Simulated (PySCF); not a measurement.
# C₂H₇AlO: NMR shifts at several levels of theory

Aim: compute the NMR shifts of C₂H₇AlO (`CC[O][AlH2]`) at several levels, and see how far they spread and what each costs.

Programs: PySCF 2.14.0, with density-fitted response routines of our own. Each step states its level of theory. These are calculated values for one molecule in the gas phase, unless marked as measured. Atoms count from 0, in the outputs and in this text.

### 1 The starting structure

11 atoms, charge 0, multiplicity 1; geometry from: GFN2-xTB. The atoms were then displaced at random by about 0.01 Å, so the start is not that level's minimum.

Bonds of the start (Å): C0–C1 1.50, C1–O2 1.39, O2–Al3 1.69, C0–H4 1.11, C0–H5 1.10, C0–H6 1.08, C1–H7 1.08, C1–H8 1.08, Al3–H9 1.52, Al3–H10 1.52.

### 2 Relaxing the molecule at PBE0-D3(BJ)/def2-SVP

Job settings and geometry (Å):

```
{"job": {"xc": "PBE0", "basis": "def2-SVP", "d3": "d3bj", "grid": 1, "shake": 0.01, "kind": "geom"}, "charge": 0, "multiplicity": 1}
C     -1.544320     0.217600     0.151090
C     -0.555060    -0.545340    -0.675570
O      0.741490    -0.213820    -0.309420
Al     2.288690     0.246150     0.198130
H     -1.420870     1.303660    -0.013840
H     -2.577730    -0.021520    -0.156390
H     -1.425750     0.019640     1.204450
H     -0.682080    -1.610330    -0.526880
H     -0.679220    -0.313180    -1.719890
H      3.225980    -0.823230     0.731850
H      2.666990     1.714550     0.140730
```

The run is started by

```
> OMP_NUM_THREADS=1 python probes_run.py task.json out
```

The driver reads the jobs from task.json and runs them one after another.

The log of the run:

```text
step   0  E = -397.61214995  max force = 0.026610
step   1  E = -397.61657322  max force = 0.005141
step   2  E = -397.61683500  max force = 0.001449
step   3  E = -397.61685073  max force = 0.000461
step   4  E = -397.61685645  max force = 0.000320
optimisation converged
```

It took 19 s on 1 thread of Arm Neoverse N1, shared host; peak memory 0.39 GiB.

The steps of the relaxation:

```
step  energy from step 0 (eV)  largest force component (eV/Å)
   0                   0.0000                          1.3683
   1                  -0.1204                          0.2644
   2                  -0.1275                          0.0745
   3                  -0.1279                          0.0237
   4                  -0.1281                          0.0165
```

Close pairs (by a distance rule), those that changed most:

```
   bond  before (Å)  after (Å)  change (Å)
Al3–H10       1.517      1.585      +0.068
 Al3–H9       1.519      1.585      +0.066
  C1–H8       1.077      1.107      +0.030
  C1–H7       1.083      1.107      +0.024
  C0–H6       1.078      1.101      +0.023
  C0–C1       1.498      1.516      +0.018
 O2–Al3       1.692      1.675      -0.017
  C1–O2       1.387      1.381      -0.007
```

The final coordinates are the input of the step that follows.

```
                         at the end point                 value
  point group (found at 0.08 Å tolerance)                    C1
rotational constants (GHz, main isotopes)  19.730, 2.668, 2.485
                        dipole moment (D)                  1.08
```

### 3 Nuclear shieldings: PBE0/6-31G*

Job settings and geometry (Å):

```
{"job": {"kind": "nmr", "xc": "PBE0", "basis": "6-31G*", "pop": true}, "charge": 0, "multiplicity": 1}
C     -1.584919     0.205505     0.042633
C     -0.509530    -0.520932    -0.741690
O      0.760106    -0.158751    -0.337385
Al     2.234118     0.350874     0.274191
H     -1.503198     1.294120    -0.099273
H     -2.588150    -0.111525    -0.281725
H     -1.489133    -0.008142     1.118686
H     -0.643952    -1.614179    -0.629035
H     -0.630456    -0.302893    -1.819821
H      3.223258    -0.741494     0.858092
H      2.589136     1.895280     0.230533
```

With the program's defaults for keys left out, this is: GIAO PBE0/6-31G* NMR shielding, non-relativistic, gas phase.

The log of the run:

```text
coarse grid: 9224 points
cycle   1  E = -397.7128175357  dE =  1.610e-01  |g| = 7.179e-01  |ddm| = 2.701e+00
cycle   2  E = -397.4103980960  dE =  3.024e-01  |g| = 1.390e+00  |ddm| = 1.610e+00
cycle   3  E = -397.8154107128  dE = -4.050e-01  |g| = 1.115e-01  |ddm| = 1.172e+00
cycle   4  E = -397.8177628812  dE = -2.352e-03  |g| = 5.149e-02  |ddm| = 1.299e-01
cycle   5  E = -397.8184113447  dE = -6.485e-04  |g| = 4.847e-03  |ddm| = 4.331e-02
cycle   6  E = -397.8184174058  dE = -6.061e-06  |g| = 8.426e-04  |ddm| = 4.516e-03
final grid: 83120 points
cycle   7  E = -397.7776359320  dE = -7.163e-06  |g| = 8.812e-03  |ddm| = 1.371e-02
cycle   8  E = -397.7776216467  dE =  1.429e-05  |g| = 1.243e-02  |ddm| = 1.449e-02
cycle   9  E = -397.7776521256  dE = -3.048e-05  |g| = 1.374e-03  |ddm| = 8.687e-03
cycle  10  E = -397.7776525579  dE = -4.323e-07  |g| = 9.296e-05  |ddm| = 1.215e-03
cycle  11  E = -397.7776525599  dE = -2.021e-09  |g| = 1.592e-05  |ddm| = 1.076e-04
cycle  12  E = -397.7776525600  dE = -6.651e-11  |g| = 5.859e-06  |ddm| = 2.606e-05
converged SCF energy = -397.7776525600

GIAO shielding tensors (ppm)
atom      isotropic    diamagn.    paramagn.     s11        s22        s33       span
  0 C      171.440     248.604     -77.164    152.127    170.142    192.052     39.926
  1 C      133.567     238.387    -104.820    105.248    120.141    175.311     70.063
  2 O      234.321     391.779    -157.458    163.318    196.022    343.625    180.307
  3 Al     457.085     796.529    -339.444    405.673    443.668    521.912    116.239
  4 H       30.543      29.652       0.891     27.639     29.016     34.974      7.335
  5 H       31.046      29.064       1.982     27.699     28.540     36.899      9.200
  6 H       30.780      29.847       0.933     27.842     29.237     35.262      7.421
  7 H       27.693      28.103      -0.410     22.867     28.021     32.190      9.322
  8 H       27.770      27.952      -0.182     22.916     28.019     32.377      9.461
  9 H       26.854      28.567      -1.713     23.556     24.560     32.447      8.891
 10 H       26.828      28.784      -1.956     23.455     24.775     32.253      8.797
```

It took 7.3 s on 1 thread of Arm Neoverse N1, shared host; peak memory 0.42 GiB.

Shifts follow as δ = σ(reference) − σ, with reference shieldings (ppm) from runs at the same level and on the same kind of geometry: 1H TMS 31.96, 13C TMS 194.1, 17O H2O 324.2, 27Al AlH4- 535.8. The references are single molecules in the gas phase, so shifts against H2O, NH3, PH3, H3PO4 or CFCl3 are not on the usual liquid scales and can be off by tens of ppm. Shifts against hydride references such as AlH4− lie on their own scale. Atoms listed in one row are averaged.

| atoms | environment | σ (ppm) | δ (ppm) |
| --- | --- | --- | --- |
| C1 | sp3 CH2 bonded to O | 133.6 | 60.6 |
| C0 | methyl carbon | 171.4 | 22.7 |
| H9, H10 | hydrogen on an aluminium bonded to O | 26.84 | 5.12 |
| H7, H8 | hydrogen on an sp3 CH2 bonded to O | 27.73 | 4.23 |
| H4, H5, H6 | hydrogen on a methyl carbon | 30.79 | 1.17 |
| O2 | oxygen bonded to C, Al | 234.3 | 89.9 |
| Al3 | aluminium bonded to O, 2 H | 457.1 | 78.7 |

Charges from the same density, by scheme (e):

```
atoms  Mulliken    IAO  Hirshfeld  ESP fit
   C0     -0.55  -0.42      -0.10    -0.31
   C1     -0.03  -0.02       0.03     0.29
   O2     -0.61  -0.64      -0.30    -0.56
  Al3      0.59   0.84       0.51     0.88
```

Mayer bond orders: C0–C1 1.00, C1–O2 0.91, O2–Al3 1.03.

### 4 NMR shieldings: PBE0/6-311+G(2d,p)

Settings changed since step 3:

```diff
@@ -1,2 +1,2 @@
-{"job": {"kind": "nmr", "xc": "PBE0", "basis": "6-31G*", "pop": true}, "charge": 0, "multiplicity": 1}
+{"job": {"kind": "nmr", "xc": "PBE0", "basis": "6-311+G(2d,p)", "pop": true}, "charge": 0, "multiplicity": 1}
 C     -1.584919     0.205505     0.042633
```

With the program's defaults for keys left out, this is: GIAO PBE0/6-311+G(2d,p) NMR shielding, non-relativistic, gas phase.

The log of the run:

```text
coarse grid: 9224 points
cycle   1  E = -397.7414554881  dE =  1.548e-01  |g| = 7.621e-01  |ddm| = 2.398e+00
cycle   2  E = -397.4181543303  dE =  3.233e-01  |g| = 1.472e+00  |ddm| = 1.323e+00
cycle   3  E = -397.8476576839  dE = -4.295e-01  |g| = 1.257e-01  |ddm| = 1.004e+00
cycle   4  E = -397.8504347564  dE = -2.777e-03  |g| = 5.605e-02  |ddm| = 1.015e-01
cycle   5  E = -397.8511509458  dE = -7.162e-04  |g| = 7.525e-03  |ddm| = 3.699e-02
cycle   6  E = -397.8511625526  dE = -1.161e-05  |g| = 1.163e-03  |ddm| = 5.862e-03
cycle   7  E = -397.8511627693  dE = -2.167e-07  |g| = 5.823e-04  |ddm| = 1.135e-03
final grid: 83120 points
cycle   8  E = -397.8545346063  dE = -3.083e-05  |g| = 9.015e-03  |ddm| = 3.200e-02
cycle   9  E = -397.8545154977  dE =  1.911e-05  |g| = 1.371e-02  |ddm| = 1.040e-02
cycle  10  E = -397.8545482345  dE = -3.274e-05  |g| = 1.343e-03  |ddm| = 6.571e-03
cycle  11  E = -397.8545486099  dE = -3.755e-07  |g| = 2.508e-04  |ddm| = 9.448e-04
cycle  12  E = -397.8545486253  dE = -1.541e-08  |g| = 2.859e-05  |ddm| = 1.795e-04
cycle  13  E = -397.8545486255  dE = -1.909e-10  |g| = 6.907e-06  |ddm| = 4.268e-05
converged SCF energy = -397.8545486255

GIAO shielding tensors (ppm)
atom      isotropic    diamagn.    paramagn.     s11        s22        s33       span
  0 C      163.719     243.886     -80.167    143.285    162.030    185.841     42.556
  1 C      124.941     239.060    -114.119     96.387    110.752    167.684     71.297
  2 O      231.101     390.879    -159.778    161.183    203.434    328.685    167.502
  3 Al     410.632     794.340    -383.707    344.644    393.910    493.344    148.700
  4 H       30.155      29.320       0.835     27.378     28.465     34.620      7.242
  5 H       30.462      29.000       1.462     27.093     27.683     36.609      9.516
  6 H       30.382      29.437       0.945     27.645     28.692     34.808      7.163
  7 H       27.315      29.016      -1.701     22.464     27.546     31.935      9.471
  8 H       27.376      28.952      -1.576     22.592     27.485     32.050      9.458
  9 H       26.667      28.805      -2.138     23.370     24.663     31.969      8.598
 10 H       26.628      28.748      -2.120     23.247     24.874     31.764      8.517
```

It took 17 s on 1 thread of Arm Neoverse N1, shared host; peak memory 0.73 GiB.

Key values: δ C1 61.5, C0 22.7, O2 95.5, Al3 81.8, H9 4.86, H7 4.16 ppm (means over like atoms).

### 5 NMR shieldings: PBE0/def2-SVP

Settings changed since step 4:

```diff
@@ -1,2 +1,2 @@
-{"job": {"kind": "nmr", "xc": "PBE0", "basis": "6-311+G(2d,p)", "pop": true}, "charge": 0, "multiplicity": 1}
+{"job": {"kind": "nmr", "xc": "PBE0", "basis": "def2-SVP", "pop": true}, "charge": 0, "multiplicity": 1}
 C     -1.584919     0.205505     0.042633
```

Method: GIAO PBE0/def2-SVP NMR shielding, non-relativistic, gas phase.

The log of the run:

```text
coarse grid: 9224 points
cycle   1  E = -397.4493821108  dE =  1.309e-01  |g| = 7.015e-01  |ddm| = 3.065e+00
cycle   2  E = -397.1707054625  dE =  2.787e-01  |g| = 1.347e+00  |ddm| = 1.781e+00
cycle   3  E = -397.5469592088  dE = -3.763e-01  |g| = 1.051e-01  |ddm| = 1.314e+00
cycle   4  E = -397.5490569824  dE = -2.098e-03  |g| = 4.858e-02  |ddm| = 1.313e-01
cycle   5  E = -397.5496331990  dE = -5.762e-04  |g| = 5.025e-03  |ddm| = 4.339e-02
cycle   6  E = -397.5496396328  dE = -6.434e-06  |g| = 8.002e-04  |ddm| = 4.938e-03
final grid: 83120 points
cycle   7  E = -397.6113657837  dE = -1.251e-05  |g| = 9.151e-03  |ddm| = 1.858e-02
cycle   8  E = -397.6113487181  dE =  1.707e-05  |g| = 1.322e-02  |ddm| = 1.601e-02
cycle   9  E = -397.6113827481  dE = -3.403e-05  |g| = 1.384e-03  |ddm| = 9.937e-03
cycle  10  E = -397.6113831950  dE = -4.470e-07  |g| = 9.547e-05  |ddm| = 1.367e-03
cycle  11  E = -397.6113831972  dE = -2.168e-09  |g| = 1.763e-05  |ddm| = 1.093e-04
cycle  12  E = -397.6113831973  dE = -8.799e-11  |g| = 3.660e-06  |ddm| = 2.839e-05
converged SCF energy = -397.6113831973

GIAO shielding tensors (ppm)
atom      isotropic    diamagn.    paramagn.     s11        s22        s33       span
  0 C      171.685     246.313     -74.628    152.466    170.641    191.947     39.481
  1 C      134.523     239.631    -105.108    106.100    120.963    176.506     70.406
  2 O      238.699     394.432    -155.733    169.740    204.844    341.513    171.772
  3 Al     440.599     795.742    -355.143    375.014    434.526    512.258    137.244
  4 H       29.977      30.110      -0.133     27.044     28.260     34.628      7.584
  5 H       30.399      28.208       2.191     26.925     27.528     36.745      9.821
  6 H       30.221      30.499      -0.278     27.320     28.525     34.819      7.499
  7 H       27.144      28.661      -1.517     22.174     27.213     32.046      9.872
  8 H       27.213      28.302      -1.088     22.301     27.129     32.210      9.908
  9 H       26.838      28.646      -1.808     23.643     24.709     32.162      8.519
 10 H       26.804      28.933      -2.129     23.527     24.922     31.963      8.435
```

Wall time 8.4 s (1 thread of Arm Neoverse N1, shared host); peak memory 0.47 GiB.

In short: δ C1 59.2, C0 22.0, O2 104.3, Al3 75.5, H9 4.52, H7 4.16 ppm (means over like atoms).

### 6 Nuclear shieldings: PBE0/def2-TZVP

Settings changed since step 5:

```diff
@@ -1,2 +1,2 @@
-{"job": {"kind": "nmr", "xc": "PBE0", "basis": "def2-SVP", "pop": true}, "charge": 0, "multiplicity": 1}
+{"job": {"kind": "nmr", "xc": "PBE0", "basis": "def2-TZVP", "pop": true}, "charge": 0, "multiplicity": 1}
 C     -1.584919     0.205505     0.042633
```

With the program's defaults for keys left out, this is: GIAO PBE0/def2-TZVP NMR shielding, non-relativistic, gas phase.

The log of the run:

```text
coarse grid: 9224 points
cycle   1  E = -397.7660562159  dE =  1.506e-01  |g| = 7.671e-01  |ddm| = 2.315e+00
cycle   2  E = -397.4447932057  dE =  3.213e-01  |g| = 1.474e+00  |ddm| = 1.521e+00
cycle   3  E = -397.8731289409  dE = -4.283e-01  |g| = 1.258e-01  |ddm| = 1.167e+00
cycle   4  E = -397.8759053875  dE = -2.776e-03  |g| = 5.681e-02  |ddm| = 9.804e-02
cycle   5  E = -397.8766379080  dE = -7.325e-04  |g| = 7.479e-03  |ddm| = 3.509e-02
cycle   6  E = -397.8766495800  dE = -1.167e-05  |g| = 1.196e-03  |ddm| = 5.471e-03
cycle   7  E = -397.8766498081  dE = -2.281e-07  |g| = 6.057e-04  |ddm| = 1.131e-03
final grid: 83120 points
cycle   8  E = -397.8721444050  dE = -3.538e-05  |g| = 8.399e-03  |ddm| = 3.560e-02
cycle   9  E = -397.8721287178  dE =  1.569e-05  |g| = 1.262e-02  |ddm| = 1.005e-02
cycle  10  E = -397.8721566008  dE = -2.788e-05  |g| = 1.263e-03  |ddm| = 6.585e-03
cycle  11  E = -397.8721569302  dE = -3.295e-07  |g| = 2.216e-04  |ddm| = 9.852e-04
cycle  12  E = -397.8721569422  dE = -1.197e-08  |g| = 2.827e-05  |ddm| = 1.722e-04
cycle  13  E = -397.8721569424  dE = -1.887e-10  |g| = 7.147e-06  |ddm| = 3.363e-05
converged SCF energy = -397.8721569424

GIAO shielding tensors (ppm)
atom      isotropic    diamagn.    paramagn.     s11        s22        s33       span
  0 C      163.279     245.651     -82.372    143.070    161.197    185.569     42.499
  1 C      124.022     240.968    -116.946     95.126    109.964    166.977     71.851
  2 O      230.154     373.887    -143.732    159.187    205.508    325.767    166.580
  3 Al     407.948     798.406    -390.458    345.389    389.415    489.039    143.650
  4 H       30.148      29.515       0.633     27.394     28.489     34.562      7.168
  5 H       30.419      28.929       1.490     27.083     27.649     36.524      9.441
  6 H       30.368      29.701       0.668     27.642     28.686     34.777      7.135
  7 H       27.300      28.908      -1.608     22.514     27.542     31.843      9.329
  8 H       27.359      28.702      -1.344     22.612     27.486     31.978      9.367
  9 H       26.666      28.728      -2.061     23.300     24.728     31.971      8.671
 10 H       26.632      28.949      -2.318     23.179     24.944     31.772      8.593
```

It took 19 s on 1 thread of Arm Neoverse N1, shared host; peak memory 0.87 GiB.

This run: δ C1 62.6, C0 23.4, O2 102.4, Al3 80.5, H9 4.83, H7 4.15 ppm (means over like atoms).

### 7 Shielding tensors: PBE0/cc-pVDZ

Settings changed since step 6:

```diff
@@ -1,2 +1,2 @@
-{"job": {"kind": "nmr", "xc": "PBE0", "basis": "def2-TZVP", "pop": true}, "charge": 0, "multiplicity": 1}
+{"job": {"kind": "nmr", "xc": "PBE0", "basis": "cc-pVDZ", "pop": true}, "charge": 0, "multiplicity": 1}
 C     -1.584919     0.205505     0.042633
```

Level: GIAO PBE0/cc-pVDZ NMR shielding, non-relativistic, gas phase.

The log of the run:

```text
coarse grid: 9224 points
cycle   1  E = -397.6886964195  dE =  1.967e-01  |g| = 7.127e-01  |ddm| = 5.637e+00
cycle   2  E = -397.3819322890  dE =  3.068e-01  |g| = 1.399e+00  |ddm| = 2.562e+00
cycle   3  E = -397.7897435035  dE = -4.078e-01  |g| = 1.084e-01  |ddm| = 1.675e+00
cycle   4  E = -397.7919892725  dE = -2.246e-03  |g| = 5.122e-02  |ddm| = 2.429e-01
cycle   5  E = -397.7926305136  dE = -6.412e-04  |g| = 4.956e-03  |ddm| = 9.081e-02
cycle   6  E = -397.7926370263  dE = -6.513e-06  |g| = 9.143e-04  |ddm| = 1.018e-02
final grid: 83120 points
cycle   7  E = -397.8004285523  dE = -9.879e-06  |g| = 9.021e-03  |ddm| = 3.982e-02
cycle   8  E = -397.8004138255  dE =  1.473e-05  |g| = 1.264e-02  |ddm| = 2.876e-02
cycle   9  E = -397.8004454469  dE = -3.162e-05  |g| = 1.456e-03  |ddm| = 1.619e-02
cycle  10  E = -397.8004459266  dE = -4.796e-07  |g| = 1.086e-04  |ddm| = 2.237e-03
cycle  11  E = -397.8004459296  dE = -3.007e-09  |g| = 1.663e-05  |ddm| = 2.934e-04
cycle  12  E = -397.8004459297  dE = -8.311e-11  |g| = 5.186e-06  |ddm| = 4.804e-05
converged SCF energy = -397.8004459297

GIAO shielding tensors (ppm)
atom      isotropic    diamagn.    paramagn.     s11        s22        s33       span
  0 C      172.805     246.303     -73.498    152.506    171.412    194.498     41.993
  1 C      135.935     240.909    -104.974    107.157    123.196    177.451     70.294
  2 O      229.664     393.082    -163.418    156.351    190.591    342.051    185.700
  3 Al     462.826     796.433    -333.607    403.219    456.059    529.200    125.980
  4 H       29.899      30.106      -0.206     27.123     28.198     34.377      7.255
  5 H       30.291      28.213       2.078     26.950     27.502     36.422      9.472
  6 H       30.147      30.499      -0.352     27.373     28.457     34.610      7.237
  7 H       26.946      28.882      -1.936     21.943     27.096     31.800      9.858
  8 H       27.030      28.489      -1.459     22.083     27.033     31.975      9.892
  9 H       26.585      28.409      -1.824     23.206     24.319     32.229      9.023
 10 H       26.553      28.619      -2.066     23.086     24.550     32.024      8.938
```

Wall time 9.1 s (1 thread of Arm Neoverse N1, shared host); peak memory 0.5 GiB.

In short: δ C1 60.8, C0 23.9, O2 113.7, Al3 75.7, H9 4.72, H7 4.30 ppm (means over like atoms).

### 8 Nuclear shieldings: PBE0/cc-pVTZ

Settings changed since step 7:

```diff
@@ -1,2 +1,2 @@
-{"job": {"kind": "nmr", "xc": "PBE0", "basis": "cc-pVDZ", "pop": true}, "charge": 0, "multiplicity": 1}
+{"job": {"kind": "nmr", "xc": "PBE0", "basis": "cc-pVTZ", "pop": true}, "charge": 0, "multiplicity": 1}
 C     -1.584919     0.205505     0.042633
```

Method: GIAO PBE0/cc-pVTZ NMR shielding, non-relativistic, gas phase.

The log of the run:

```text
coarse grid: 9224 points
cycle   1  E = -397.7595569708  dE =  1.549e-01  |g| = 7.670e-01  |ddm| = 6.224e+00
cycle   2  E = -397.4369464189  dE =  3.226e-01  |g| = 1.477e+00  |ddm| = 2.513e+00
cycle   3  E = -397.8665054031  dE = -4.296e-01  |g| = 1.267e-01  |ddm| = 1.681e+00
cycle   4  E = -397.8693370754  dE = -2.832e-03  |g| = 5.696e-02  |ddm| = 2.424e-01
cycle   5  E = -397.8700690172  dE = -7.319e-04  |g| = 7.415e-03  |ddm| = 9.708e-02
cycle   6  E = -397.8700807508  dE = -1.173e-05  |g| = 1.236e-03  |ddm| = 1.243e-02
cycle   7  E = -397.8700810026  dE = -2.517e-07  |g| = 6.431e-04  |ddm| = 2.600e-03
final grid: 83120 points
cycle   8  E = -397.8675432302  dE = -4.498e-05  |g| = 9.045e-03  |ddm| = 9.817e-02
cycle   9  E = -397.8675249572  dE =  1.827e-05  |g| = 1.366e-02  |ddm| = 2.643e-02
cycle  10  E = -397.8675571969  dE = -3.224e-05  |g| = 1.335e-03  |ddm| = 1.540e-02
cycle  11  E = -397.8675575658  dE = -3.690e-07  |g| = 2.270e-04  |ddm| = 2.144e-03
cycle  12  E = -397.8675575784  dE = -1.254e-08  |g| = 2.977e-05  |ddm| = 3.844e-04
cycle  13  E = -397.8675575786  dE = -2.034e-10  |g| = 7.403e-06  |ddm| = 5.478e-05
converged SCF energy = -397.8675575786

GIAO shielding tensors (ppm)
atom      isotropic    diamagn.    paramagn.     s11        s22        s33       span
  0 C      164.118     244.055     -79.937    143.926    162.165    186.263     42.336
  1 C      125.267     238.404    -113.137     96.645    111.523    167.634     70.990
  2 O      231.882     372.895    -141.013    161.123    200.504    334.018    172.895
  3 Al     413.035     801.078    -388.043    352.511    397.840    488.755    136.245
  4 H       29.943      29.505       0.438     27.144     28.225     34.460      7.315
  5 H       30.214      28.790       1.425     26.802     27.391     36.449      9.647
  6 H       30.168      29.690       0.478     27.393     28.420     34.690      7.297
  7 H       27.090      28.578      -1.487     22.249     27.321     31.701      9.452
  8 H       27.156      28.365      -1.208     22.357     27.254     31.859      9.502
  9 H       26.658      28.671      -2.013     23.272     24.713     31.988      8.716
 10 H       26.621      28.951      -2.330     23.149     24.927     31.788      8.639
```

Run time: 28 s. Hardware: 1 thread of Arm Neoverse N1, shared host; peak memory 0.96 GiB.

Key values: δ C1 62.0, C0 23.2, O2 103.0, Al3 79.6, H9 4.65, H7 4.17 ppm (means over like atoms).

(Part 1 of 2 ends here.)
